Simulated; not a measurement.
# Sn2O3: the cost of one run

Program: an electronic-structure code. Level of theory: DFT PBE, scalar-relativistic, plane waves, PAW. These are calculated values, not measurements.

2 further runs of the same task are left out: 1 that didn't finish, 1 set aside as unsound or not needed.

## (1) The starting structure

Symmetry: P-3m1, No. 164, trigonal system. The conventional cell has a = 4.110 Å, b = 4.110 Å, c = 6.556 Å, α = 90.00°, β = 90.00°, γ = 120.00°. Sn (site symmetry 3m) has 7 O at 2.61 to 2.90 Å as nearest neighbours. O (site symmetry 3m) is surrounded by 3 O at 2.60 Å and 4 Sn at 2.72 to 2.90 Å. Around O (site symmetry -3m) lie 6 Sn at 2.61 Å.

As a file:

```xyz
5
Lattice="4.1097 0.0000 0.0000 -2.0548 3.5591 0.0000 0.0000 0.0000 6.5560" Properties=species:S:1:pos:R:3 pbc="T T T"
Sn    0.0000    2.3727    1.0806
Sn    2.0548    1.1864    5.4753
O     0.0000    2.3727    3.8043
O     2.0548    1.1864    2.7517
O     0.0000    0.0000    0.0000
```

A structure generator made this guess: species swapped into a database cell of Mg2Sb3 (P-3m1, No. 164), with Sn on the Mg sites and O on the Sb sites. The dimensions are guesses.

## (2) A first look at the guess

Input file input.yaml:

```yaml
crystal:
  lattice:
    - [4.10965706, 0.0, 0.0]
    - [-2.05482853, 3.55906742, 0.0]
    - [0.0, 0.0, 6.55597301]
  atoms:
    - { symbol: Sn, position: [0.33333333, 0.66666667, 0.16483299] }
    - { symbol: Sn, position: [0.66666667, 0.33333333, 0.83516701] }
    - { symbol: O, position: [0.33333333, 0.66666667, 0.580275] }
    - { symbol: O, position: [0.66666667, 0.33333333, 0.419725] }
    - { symbol: O, position: [0.0, 0.0, 0.0] }
basis:
  ecutwfc: 420
kpoints:
  mp_grid: { grid: [6, 6, 4] }
hamiltonian:
  xc: pbe
scf:
  occupations: { method: gaussian, width: 0.1 }
  lower_state_search: "off"
output:
  forces: true
  stress: true
  eigenvalues: true
```

The run is started by

```
$ dft run input.yaml --threads 1 --pin off --max-ram 2560MiB --backend cpu --events-out ev --progress --plain --runs-dir out
```

**Question.** How long does this run take on 1 thread of Arm Neoverse V1, shared host, and how much memory does it need?

About 4 s, with a peak of 0.34 GiB.
